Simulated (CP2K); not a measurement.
# CH3FN2OSi (SMILES N=C=N[SiH](O)F): IPEA1-xTB

What is the vertical ionisation energy of CH3FN2OSi at IPEA1-xTB? 

Program for the calculation: CP2K 2026.2.

2 further runs of the same task are left out: 2 set aside as unsound or not needed.

## (1) The molecule

CH3FN2OSi has 9 atoms, charge 0, and is taken as a singlet. As SMILES, `N=C=N[SiH](O)F`. The coordinates come from a GFN2-xTB relaxation. This is one conformer, not always the lowest.

Bond lengths: N1–C2 1.201 Å, C2–N3 1.200 Å, N3–Si4 1.710 Å, Si4–O5 1.607 Å, Si4–F6 1.611 Å, N1–H7 0.997 Å, Si4–H8 1.440 Å, O5–H9 0.954 Å. Angles: N1–C2–N3 166.8°, C2–N3–Si4 148.6°, N3–Si4–O5 110.1°, N3–Si4–F6 104.0°, O5–Si4–F6 109.2°, C2–N1–H7 130.9°, N3–Si4–H8 118.2°, O5–Si4–H8 106.2°, F6–Si4–H8 108.9°, Si4–O5–H9 122.7°.

## (2) Energy and forces at IPEA1-xTB

Input file gas.inp:

```
&GLOBAL
    PROJECT_NAME gas
    RUN_TYPE ENERGY_FORCE
    PRINT_LEVEL MEDIUM
&END

&FORCE_EVAL
    METHOD Quickstep
    &DFT
        # Quickstep
        &QS
            METHOD XTB
            EPS_DEFAULT 1.0E-10
            &XTB
                GFN_TYPE TBLITE
                &TBLITE
                    METHOD IPEA1
                &END
                CHECK_ATOMIC_CHARGES F
            &END
        &END
        &POISSON
            PERIODIC NONE
            POISSON_SOLVER ANALYTIC
        &END
        # SCF settings
        &SCF
            SCF_GUESS ATOMIC
            EPS_SCF 1.0E-06
            MAX_SCF 150
            ADDED_MOS 2
            &DIAGONALIZATION
                ALGORITHM STANDARD
            &END
            &MIXING
                METHOD DIRECT_P_MIXING
                ALPHA 0.4
            &END
        &END
        # extra output
        &PRINT
            &MOMENTS
                PERIODIC F
                REFERENCE COM
                MAX_MOMENT 1
            &END
            &MO ON
                ENERGIES T
                OCCUPATION_NUMBERS T
                NDIGITS 6
                &EACH
                    QS_SCF 0
                &END
                ADD_LAST NUMERIC
            &END
            &HIRSHFELD OFF
            &END
        &END
    &END
    # structure
    &SUBSYS
        &CELL
            ABC 20.8 18.5 20.9
            PERIODIC NONE
        &END
        &COORD
            N     -1.825650    -0.323390     2.104260
            C     -0.986620    -0.077070     1.281420
            N     -0.080110    -0.095210     0.494760
            Si     0.468610     0.150020    -1.106060
            O      1.768750    -0.750310    -1.389440
            F      0.883900     1.706330    -1.141030
            H     -2.304440     0.271020     2.745920
            H     -0.445890    -0.112910    -2.186380
            H      2.521450    -0.768470    -0.803450
        &END
        &TOPOLOGY
            &CENTER_COORDINATES
            &END
        &END
    &END
    &PRINT
        &FORCES ON
        &END
    &END
&END
```

Run with:

```bash
OMP_NUM_THREADS=1 cp2k.psmp -i gas.inp > gas.out 2>&1
```

The log of the run:

```text
CP2K| version string:                                       CP2K version 2026.2
 CP2K| Input file name                                                   gas.inp

 GLOBAL| Basis set file name                                           BASIS_SET
 GLOBAL| Potential file name                                           POTENTIAL
 GLOBAL| Coordinate file name                                      __STD_INPUT__
 GLOBAL| Method name                                                        CP2K
 GLOBAL| Project name                                                        gas
 GLOBAL| Run type                                                   ENERGY_FORCE
 GLOBAL| FFT library                                                       FFTW3
 GLOBAL| Diagonalization library                                       ScaLAPACK
 GLOBAL| Global print level                                               MEDIUM
 GLOBAL| Total number of message passing processes                             1
 GLOBAL| Number of threads for this process                                    1
 GLOBAL| CPU model name                                                  UNKNOWN

 CELL| Volume [angstrom^3]:                                          8042.320000
 CELL| Vector a [angstrom]:      20.800     0.000     0.000   |a| =    20.800000
 CELL| Vector b [angstrom]:       0.000    18.500     0.000   |b| =    18.500000
 CELL| Vector c [angstrom]:       0.000     0.000    20.900   |c| =    20.900000
 CELL| Angle (b,c), alpha [degree]:                                    90.000000
 CELL| Angle (a,c), beta  [degree]:                                    90.000000
 CELL| Angle (a,b), gamma [degree]:                                    90.000000
 CELL| Numerically orthorhombic:                                             YES
 CELL| Periodicity                                                          NONE

 GENERATE|  Preliminary Number of Bonds generated:                             0
 GENERATE|  Achieved consistency in connectivity generation.

                  #####   #####        #     #   #     #       #
                 #     # #     #      #    ##### #     #   # #####  ####
                 #     # #           #       #   ###   #       #   #    #
                 #     #  #####     #        #   #  #  #   #   #   ######
                 #   # #       #   #         #   #   # #   #   #   #
                 #    #  #     #  #          #   #  #  # # #   #    #   #
                  #### #  #####  #           #   ###   ##  #   #     ###

                                   IPEA1-xTB
                                 Version 0.0

 xTB| Parameter file                                             xTB1_parameters
 xTB| Basis expansion STO-NG                                                   6
 xTB| Basis expansion STO-NG for Hydrogen                                      4
 xTB| Repulsive pair potential accuracy                               0.1000E-09
 xTB| Repulsive enhancement factor                                      0.000000
 xTB| Halogen interaction potential                                            T
 xTB| Halogen interaction potential cutoff radius                         20.000
 xTB| Nonbonded interactions                                                   F
 xTB| vdW potential type:                                              DFTD3(BJ)
 xTB| D3 Dispersion: Parameter                                         dftd3.dat
 xTB| Huckel constants ks kp kd                        1.850     2.250     2.000
 xTB| Huckel constants ksp k2sh                                  2.080     2.850
 xTB| Mataga-Nishimoto exponent                                            2.000
 xTB| Repulsion potential exponent                                         1.500
 xTB| Coordination number scaling kcn(s) kcn(p) kc     0.006    -0.003    -0.005
 xTB| Electronegativity scaling                                           -0.007
 xTB| Halogen potential scaling kxr kx2                          1.300     0.440
 xTB| SCC mixer:                                                       AUTO
 xTB| tblite accuracy:                                                 1.000E+00
 xTB| tblite SCC mixer damping:                                            0.400
 xTB| tblite SCC mixer iterations:                                           250
 xTB| tblite SCC mixer memory:                                               250
 xTB| tblite SCC mixer solver:                                         GVD
 xTB| tblite SCC mixer omega0:                                         1.000E-02
 xTB| tblite SCC mixer min weight:                                     1.000E+00
 xTB| tblite SCC mixer max weight:                                     1.000E+05
 xTB| tblite SCC mixer weight factor:                                  1.000E-02

 ATOMIC KIND INFORMATION

  1. Atomic kind: N                                     Number of atoms:       2

     Orbital Basis Set                                                 N _STO-9G

       Number of orbital shell sets:                                           3
       Number of orbital shells:                                               3
       Number of primitive Cartesian functions:                               21
       Number of Cartesian basis functions:                                    5
       Number of spherical basis functions:                                    5
       Norm type:                                                              3

     AE Potential information for                                       Nitrogen
       Gaussian exponent of the core charge distribution:               3.555556
       Electronic configuration (s p d ...):                       2   3   0   0

[... 141 lines left out ...]
 Number of orbital functions:                                                 40
 Number of independent orbital functions:                                     40

 SCF WAVEFUNCTION OPTIMIZATION

  Step     Update method      Time    Convergence         Total energy    Change
  ------------------------------------------------------------------------------
     1 TBLite/Diag 0.40E+00    0.0     5.41040600       -29.7863038046 -2.98E+01
     2 TBLite/Diag 0.40E+00    0.0     5.34282001       -20.2256061243  9.56E+00
     3 TBLite/Diag 0.40E+00    0.0     0.45461920       -20.9282764035 -7.03E-01
     4 TBLite/Diag 0.40E+00    0.0     0.15045114       -22.5580956187 -1.63E+00
     5 TBLite/Diag 0.40E+00    0.0     0.08515431       -23.2139211238 -6.56E-01
     6 TBLite/Diag 0.40E+00    0.0     0.03547777       -23.4310664311 -2.17E-01
     7 TBLite/Diag 0.40E+00    0.0     0.20918966       -23.9368029502 -5.06E-01
     8 TBLite/Diag 0.40E+00    0.0     0.00769858       -23.9285758257  8.23E-03
     9 TBLite/Diag 0.40E+00    0.0     0.13336320       -23.9221552440  6.42E-03
    10 TBLite/Diag 0.40E+00    0.0     0.01945396       -23.9262864475 -4.13E-03
    11 TBLite/Diag 0.40E+00    0.0     0.04271579       -23.9610132361 -3.47E-02
    12 TBLite/Diag 0.40E+00    0.0     0.01249041       -23.9639318333 -2.92E-03
    13 TBLite/Diag 0.40E+00    0.0     0.01015066       -23.9657214095 -1.79E-03
    14 TBLite/Diag 0.40E+00    0.0     0.00523152       -23.9659082940 -1.87E-04
    15 TBLite/Diag 0.40E+00    0.0     0.00076701       -23.9659057639  2.53E-06
    16 TBLite/Diag 0.40E+00    0.0     0.00062001       -23.9659094448 -3.68E-06
    17 TBLite/Diag 0.40E+00    0.0     0.00014816       -23.9659098040 -3.59E-07
    18 TBLite/Diag 0.40E+00    0.0     0.00010448       -23.9659098468 -4.29E-08
    19 TBLite/Diag 0.40E+00    0.0     0.00000111       -23.9659098468 -1.46E-11
    20 TBLite/Diag 0.40E+00    0.0     0.00000359       -23.9659098469 -5.33E-11
    21 TBLite/Diag 0.40E+00    0.0     0.00000036       -23.9659098469 -4.94E-13

  *** SCF run converged in    21 steps ***

  Core Hamiltonian energy:                                    -24.32979800228695
  Repulsive potential energy:                                   0.30107812899394
  Electrostatic energy:                                         0.06558229368690
  Self-consistent dispersion energy:                            0.00000000000000
  Non-self consistent dispersion energy:                       -0.00277226728130
  Correction for halogen bonding:                               0.00000000000000
  Electronic entropic energy:                                  -0.00000000000000
  Fermi energy:                                                -0.28089711266481

  Total energy:                                               -23.96590984688742
  Total energy (extrapolated to T->0):                        -23.96590984688742

 MULLIKEN POPULATION ANALYSIS

  # Atom   Element   Kind        Atomic population                    Net charge
       1     N          1                 5.285628                     -0.285628
       3     N          1                 5.220515                     -0.220515
       2     C          2                 3.786612                      0.213388
[... 5 lines of this table left out ...]
       9     H          6                 0.757720                      0.242280
 # Total charge                          34.000000                     -0.000000

 TB_DIPOLE| Dipole type                                             non-periodic
 TB_DIPOLE| Ref. Point [Bohr]      19.79493574      16.90047103      18.80187895
 TB_DIPOLE| Moment [a.u.]          -0.21349339      -0.18277336       0.52545934
 TB_DIPOLE| Moment [Debye]         -0.54264602      -0.46456349       1.33558429
 TB_DIPOLE| Derivative [a.u.]       0.00000000       0.00000000       0.00000000

 MO| EIGENVALUES AND OCCUPATION NUMBERS
 MO|
 MO|  Index      Eigenvalue [a.u.]        Eigenvalue [eV]             Occupation
 MO|      1              -0.996003             -27.102615               2.000000
 MO|      2              -0.969800             -26.389609               2.000000
 MO|      3              -0.951447             -25.890192               2.000000
[... 36 lines of this table left out ...]
 MO|     40              68.923913            1875.515061               0.000000
 MO| Sum:                                                              34.000000
 MO| E(Fermi):           -0.280897 a.u.         -7.643599 eV
 MO| Band gap:            0.190243 a.u.          5.176777 eV

 ENERGY| Total FORCE_EVAL ( QS ) energy [hartree]            -23.965909846887417

 FORCES| Atomic forces [hartree/bohr]
 FORCES|   Atom     x               y               z               |f|
 FORCES|      1  1.08040565E-02  4.55112435E-03 -9.68620688E-03   1.52073329E-02
 FORCES|      2 -1.41868149E-02 -1.15592760E-02  2.59553240E-02   3.17578560E-02
 FORCES|      3  1.62679549E-04  5.18180835E-03 -2.74778487E-02   2.79626496E-02
[... 6 lines of this table left out ...]
 FORCES| Sum    -2.75821033E-16 -1.33573708E-16  2.09901541E-16
 FORCES| Total atomic force                                       3.71453677E-16

 MEMORY| Estimated peak process memory [MiB]                                 144

 -------------------------------------------------------------------------------
 ----                             MULTIGRID INFO                            ----
 -------------------------------------------------------------------------------
 total grid count     :         12432              cutoff [a.u.]            1.00

 -------------------------------------------------------------------------------
 -                                                                             -
 -                                T I M I N G                                  -
 -                                                                             -
 -------------------------------------------------------------------------------
 SUBROUTINE                       CALLS  ASD         SELF TIME        TOTAL TIME
                                MAXIMUM       AVERAGE  MAXIMUM  AVERAGE  MAXIMUM
 CP2K                                 1  1.0    0.003    0.003    0.055    0.055
 qs_forces                            1  2.0    0.000    0.000    0.044    0.044
 qs_energies                          1  3.0    0.000    0.000    0.038    0.038
 scf_env_do_scf                       1  4.0    0.000    0.000    0.034    0.034
 scf_env_do_scf_inner_loop           21  5.0    0.002    0.002    0.034    0.034
 qs_scf_new_mos                      21  6.0    0.000    0.000    0.028    0.028
 cp_dbcsr_plus_fm_fm_t               23  7.9    0.000    0.000    0.015    0.015
 calculate_dm_sparse                 22  7.0    0.000    0.000    0.014    0.014
 dbcsr_multiply_generic              23  8.9    0.001    0.001    0.011    0.011
 qs_init_subsys                       1  2.0    0.002    0.002    0.008    0.008
 eigensolver                         22  7.0    0.001    0.001    0.006    0.006
 make_m2s                            46  9.9    0.000    0.000    0.006    0.006
 copy_dbcsr_to_fm                    43  7.4    0.000    0.000    0.005    0.005
 dbcsr_complete_redistribute         89  9.2    0.003    0.003    0.005    0.005
 cp_fm_syevd                         22  8.0    0.005    0.005    0.005    0.005
 -------------------------------------------------------------------------------

 -------------------------------------------------------------------------------
```

It took 0.28 s on 1 thread of Arm Neoverse V1, shared host.

(Continued in part 2 of 2.)
